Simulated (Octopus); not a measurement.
# AlHBr2 (SMILES [Br][AlH][Br]), step by step, part 2 of 4

Octopus 16.4. Earlier steps stand in the parts before.

## 3. Energy and gradient at PBE (scalar, in the pseudopotentials, hgh_lda potentials, box margin 5 angstrom, extra states 0, grid spacing 0.13 angstrom, mix field default) (run 2)

geometry.xyz reads:

```xyz
4

Br    -2.044500     0.129275    -0.664325
Al     0.094700     0.155775     0.003575
Br     1.041500    -1.777925     0.626175
H      0.908300     1.492875     0.034575
```

Launch:

```console
$ OMP_NUM_THREADS=1 octopus > gs.log
```

What it wrote:

```text
Version                : 16.4
************************** Calculation Mode **************************
Input: [CalculationMode = gs]
Input: [SpinComponents = unpolarized]
******************************* Space ********************************
Octopus will run in 3 dimension(s).
Octopus will treat the system as periodic in 0 dimension(s).
Input: [AllElectronType = no]
Input: [PseudopotentialSet = hgh_lda]
Reading Coordinates from geometry.xyz
****************************** Species *******************************
  Species 'Br'
    type             : pseudopotential
    file format      : HGH
    valence charge   : 7.0
    atomic number    :  35
    form on file     : kleinman-bylander
    lmax             : 2
    llocal           : -1
    projectors per l : 3
    total projectors : 9
    application form : kleinman-bylander
    orbitals         :  4
    bound orbitals   :  4
  Species 'Al'
    type             : pseudopotential
    file format      : HGH
    valence charge   : 3.0
    atomic number    :  13
    form on file     : kleinman-bylander
    lmax             : 1
    llocal           : -1
    projectors per l : 3
    total projectors : 6
    application form : kleinman-bylander
    orbitals         :  4
    bound orbitals   :  4
  Species 'H'
    type             : pseudopotential
    file format      : HGH
    valence charge   : 1.0
    atomic number    :   1
    form on file     : kleinman-bylander
    lmax             :-1
    llocal           : -1
    projectors per l : 3
    total projectors : 0
    application form : local
    orbitals         :  1
    bound orbitals   :  1
***************************** Symmetries *****************************
Symmetry elements : (sigma)
Symmetry group    : Cs
Input: [CurvMethod = curv_affine]
Input: [DerivativesStencil = stencil_star]
Input: [SmearingFunction = semiconducting]
Input: [SymmetrizeDensity = no]
******************************* States *******************************
Total electronic charge  =       18.000
Number of states         =        9
States block-size        =        4
************************** Parallelization ***************************
Info: Octopus will run in *serial*
******************************** Grid ********************************
Simulation Box:
  Type = minimum
  Radius  [A] =   5.000
Main mesh:
  Spacing [A] = ( 0.130, 0.130, 0.130)    volume/point [A^3] =      0.00220
  # inner mesh =     441921
  # total mesh =     549279
  Grid Cutoff [eV] =  2225.030333    Grid Cutoff [Ry] =   163.536727
Input: [StatesPack = yes]
** Warning:
**   The XCFunctional that you selected does not match the one used
**   to generate the pseudopotentials.
Input: [StatesOrthogonalization = cholesky_serial]
**************************** Theory Level ****************************
Input: [TheoryLevel = kohn_sham]
Exchange-correlation:
  Exchange
    Perdew, Burke & Ernzerhof (GGA)
  Correlation
    Perdew, Burke & Ernzerhof (GGA)
****************************** Hartree *******************************
Input: [DressedOrbitals = no]
The chosen Poisson solver is 'interpolating scaling functions'
Input: [FilterPotentials = filter_TS]
Info: Pseudopotential for Br
  Radii for localized parts:
    local part     =  0.0 A
    non-local part =  1.6 A
    orbitals       =  4.4 A
Info: Pseudopotential for Al
  Radii for localized parts:
    local part     =  1.0 A
    non-local part =  1.5 A
    orbitals       =  6.7 A
Info: Pseudopotential for H
  Radii for localized parts:
    local part     =  0.4 A
    non-local part =  0.0 A
    orbitals       =  4.6 A
Input: [RelativisticCorrection = non_relativistic]
Input: [DFTULevel = dft_u_none]
Input: [MagneticConstrain = 0]
****************** Approximate memory requirements *******************
Mesh
  global  :       4.2 MiB
  local   :      16.8 MiB
  total   :      21.0 MiB
States
  real    :      37.7 MiB (par_kpoints + par_states + par_domains)
  complex :      75.4 MiB (par_kpoints + par_states + par_domains)
Info: Generating external potential
      done.
Input: [InteractionTiming = timing_exact]
Info: Octopus initialization completed.
Info: Starting calculation mode.
Info: Allocating ground state wave-functions
      Block       1 contains       4 states:       1 -       4
      Block       2 contains       4 states:       5 -       8
      Block       3 contains       1 states:       9 -       9
Info: Ground-state allocation done.
Info: Could not find 'restart/gs' directory for restart.
Info: No restart information will be read.
** Warning:
**   Unable to read wavefunctions.
**   Starting from scratch!
**************************** Eigensolver *****************************
Input: [Eigensolver = cg]
Input: [Preconditioner = pre_filter]
Input: [PreconditionerFilterFactor = 0.5000]
Input: [SubspaceDiagonalization = standard]
Input: [MixField = potential] (what to mix during SCF cycles)
Input: [MixingScheme = broyden]
Info: Mixing uses    4 steps and restarts after   20 steps.
Input: [LCAOStart = lcao_states]
Input: [LCAOScaleFactor = 1.000]
Input: [LCAOMaximumOrbitalRadius = 10.58 A]
Info: Double-precision storage for     4 extra orbitals will be allocated.
Info: Unnormalized total charge =     17.998425
Info: Renormalized total charge =     18.000000
Info: Setting up Hamiltonian.
Info: Performing initial LCAO calculation with     13 orbitals.
Info: Getting Hamiltonian matrix elements.
Eigenvalues [eV]
 #st  Spin   Eigenvalue      Occupation
   1   --   -21.695328       2.000000
   2   --   -21.513248       2.000000
   3   --   -11.873499       2.000000
   4   --    -9.944985       2.000000
   5   --    -9.891674       2.000000
   6   --    -9.031222       2.000000
   7   --    -8.810378       2.000000
   8   --    -8.731678       2.000000
   9   --    -8.615947       2.000000
Info: Ground-state restart information will be written to 'restart/gs'.
Info: SCF using real wavefunctions.
Info: Starting SCF iteration.
*********************** SCF CYCLE ITER #    1 ************************
 etot  = -8.42746168E+02 abs_ev   =  3.74E+00 rel_ev   =  1.67E-02
 ediff =        3.10E+01 abs_dens =  2.42E+00 rel_dens =  1.34E-01
Converged eigenvectors: 0
#  State  Eigenvalue [eV]  Occupation    Error
      1      -21.775885    2.000000   ( 2.7E-02)
      2      -21.580770    2.000000   ( 2.5E-02)
      3      -12.358323    2.000000   ( 7.1E-02)
      4      -10.418781    2.000000   ( 5.6E-02)
      5      -10.183693    2.000000   ( 4.2E-02)
      6       -9.153582    2.000000   ( 2.7E-02)
      7       -8.983794    2.000000   ( 3.4E-02)
      8       -8.827435    2.000000   ( 2.2E-02)
      9       -8.693590    2.000000   ( 2.8E-02)
                                                                     ^
*********************** SCF CYCLE ITER #    2 ************************
 etot  = -8.33605830E+02 abs_ev   =  9.33E+00 rel_ev   =  4.35E-02
 ediff =        3.36E-01 abs_dens =  6.72E-01 rel_dens =  3.74E-02
Converged eigenvectors: 0
#  State  Eigenvalue [eV]  Occupation    Error
      1      -21.161467    2.000000   ( 5.8E-03)
      2      -20.940031    2.000000   ( 5.1E-03)
      3      -11.998139    2.000000   ( 1.3E-02)
      4       -9.878628    2.000000   ( 1.2E-02)
      5       -9.768933    2.000000   ( 1.0E-02)
      6       -8.700086    2.000000   ( 7.8E-03)
      7       -8.420275    2.000000   ( 7.8E-03)
      8       -8.309522    2.000000   ( 6.1E-03)
      9       -8.133816    2.000000   ( 6.2E-03)
                                                                     ^
[eigenvalue tables of the cycles between left out]
*********************** SCF CYCLE ITER #    3 ************************
 etot  = -8.25729808E+02 abs_ev   =  5.14E+00 rel_ev   =  2.45E-02
 ediff =        2.89E-01 abs_dens =  1.84E-01 rel_dens =  1.02E-02
*********************** SCF CYCLE ITER #    4 ************************
 etot  = -8.11570684E+02 abs_ev   =  9.48E+00 rel_ev   =  4.74E-02
 ediff =        5.20E-01 abs_dens =  2.89E-01 rel_dens =  1.60E-02
*********************** SCF CYCLE ITER #    5 ************************
 etot  = -8.09124410E+02 abs_ev   =  1.10E+00 rel_ev   =  5.53E-03
 ediff =        8.99E-02 abs_dens =  7.43E-02 rel_dens =  4.13E-03
*********************** SCF CYCLE ITER #    6 ************************
 etot  = -8.11655578E+02 abs_ev   =  1.62E+00 rel_ev   =  8.08E-03
 ediff =        9.30E-02 abs_dens =  7.63E-02 rel_dens =  4.24E-03
*********************** SCF CYCLE ITER #    7 ************************
 etot  = -8.11103802E+02 abs_ev   =  3.76E-01 rel_ev   =  1.88E-03
 ediff =        2.03E-02 abs_dens =  1.90E-02 rel_dens =  1.06E-03
*********************** SCF CYCLE ITER #    8 ************************
 etot  = -8.11099837E+02 abs_ev   =  1.24E-03 rel_ev   =  6.21E-06
 ediff =        1.46E-04 abs_dens =  1.94E-02 rel_dens =  1.08E-03
*********************** SCF CYCLE ITER #    9 ************************
 etot  = -8.11435659E+02 abs_ev   =  2.10E-01 rel_ev   =  1.05E-03
 ediff =        1.23E-02 abs_dens =  1.10E-02 rel_dens =  6.13E-04
*********************** SCF CYCLE ITER #   10 ************************
 etot  = -8.11335504E+02 abs_ev   =  5.97E-02 rel_ev   =  2.98E-04
 ediff =        3.68E-03 abs_dens =  5.01E-03 rel_dens =  2.78E-04
*********************** SCF CYCLE ITER #   11 ************************
 etot  = -8.11368125E+02 abs_ev   =  2.31E-02 rel_ev   =  1.15E-04
 ediff =        1.20E-03 abs_dens =  6.28E-04 rel_dens =  3.49E-05
*********************** SCF CYCLE ITER #   12 ************************
 etot  = -8.11373116E+02 abs_ev   =  1.39E-03 rel_ev   =  6.96E-06
 ediff =        1.83E-04 abs_dens =  1.47E-03 rel_dens =  8.15E-05
*********************** SCF CYCLE ITER #   13 ************************
 etot  = -8.11368619E+02 abs_ev   =  3.19E-03 rel_ev   =  1.59E-05
 ediff =        1.65E-04 abs_dens =  3.66E-04 rel_dens =  2.03E-05
*********************** SCF CYCLE ITER #   14 ************************
 etot  = -8.11370346E+02 abs_ev   =  7.42E-04 rel_ev   =  3.71E-06
 ediff =        6.35E-05 abs_dens =  9.93E-05 rel_dens =  5.52E-06
*********************** SCF CYCLE ITER #   15 ************************
 etot  = -8.11370150E+02 abs_ev   =  2.71E-04 rel_ev   =  1.35E-06
 ediff =        7.23E-06 abs_dens =  6.11E-05 rel_dens =  3.40E-06
*********************** SCF CYCLE ITER #   16 ************************
 etot  = -8.11369614E+02 abs_ev   =  4.07E-04 rel_ev   =  2.03E-06
 ediff =        1.97E-05 abs_dens =  2.57E-05 rel_dens =  1.43E-06
*********************** SCF CYCLE ITER #   17 ************************
 etot  = -8.11369657E+02 abs_ev   =  4.34E-05 rel_ev   =  2.17E-07
 ediff =        1.59E-06 abs_dens =  2.73E-05 rel_dens =  1.52E-06
*********************** SCF CYCLE ITER #   18 ************************
 etot  = -8.11369654E+02 abs_ev   =  2.56E-05 rel_ev   =  1.28E-07
 ediff =        9.51E-08 abs_dens =  1.25E-05 rel_dens =  6.97E-07
Converged eigenvectors: 0
#  State  Eigenvalue [eV]  Occupation    Error
      1      -20.336089    2.000000   ( 2.8E-06)
      2      -20.122803    2.000000   ( 3.5E-06)
      3      -11.111420    2.000000   ( 1.7E-06)
      4       -9.075265    2.000000   ( 2.3E-06)
      5       -8.781023    2.000000   ( 1.5E-06)
      6       -8.061664    2.000000   ( 1.9E-06)
      7       -7.659614    2.000000   ( 8.5E-07)
      8       -7.587505    2.000000   ( 2.4E-06)
      9       -7.422227    2.000000   ( 5.6E-07)
                                                                     ^
*********************** SCF CYCLE ITER #   19 ************************
 etot  = -8.11369676E+02 abs_ev   =  3.59E-05 rel_ev   =  1.79E-07
 ediff =        8.13E-07 abs_dens =  6.21E-06 rel_dens =  3.45E-07
Converged eigenvectors: 0
#  State  Eigenvalue [eV]  Occupation    Error
      1      -20.336089    2.000000   ( 4.6E-07)
      2      -20.122803    2.000000   ( 2.4E-07)
      3      -11.111426    2.000000   ( 8.9E-07)
      4       -9.075266    2.000000   ( 1.4E-06)
      5       -8.781030    2.000000   ( 3.7E-07)
      6       -8.061665    2.000000   ( 1.2E-06)
      7       -7.659614    2.000000   ( 7.1E-07)
      8       -7.587507    2.000000   ( 1.5E-06)
      9       -7.422227    2.000000   ( 4.1E-07)
                                                                     ^
Info: SCF converged in   19 iterations
** Warning:
**   Some of the states are not fully converged!
Info: Number of matrix-vector products:       2668
Octopus emitted 3 warnings.
```

Wall time 74 s (1 thread of Arm Neoverse V1, shared host); peak memory 0.37 GiB.

Runs 3 to 5 aren't shown in full; the table further down has their settings and results.

(Continued in part 3 of 4.)
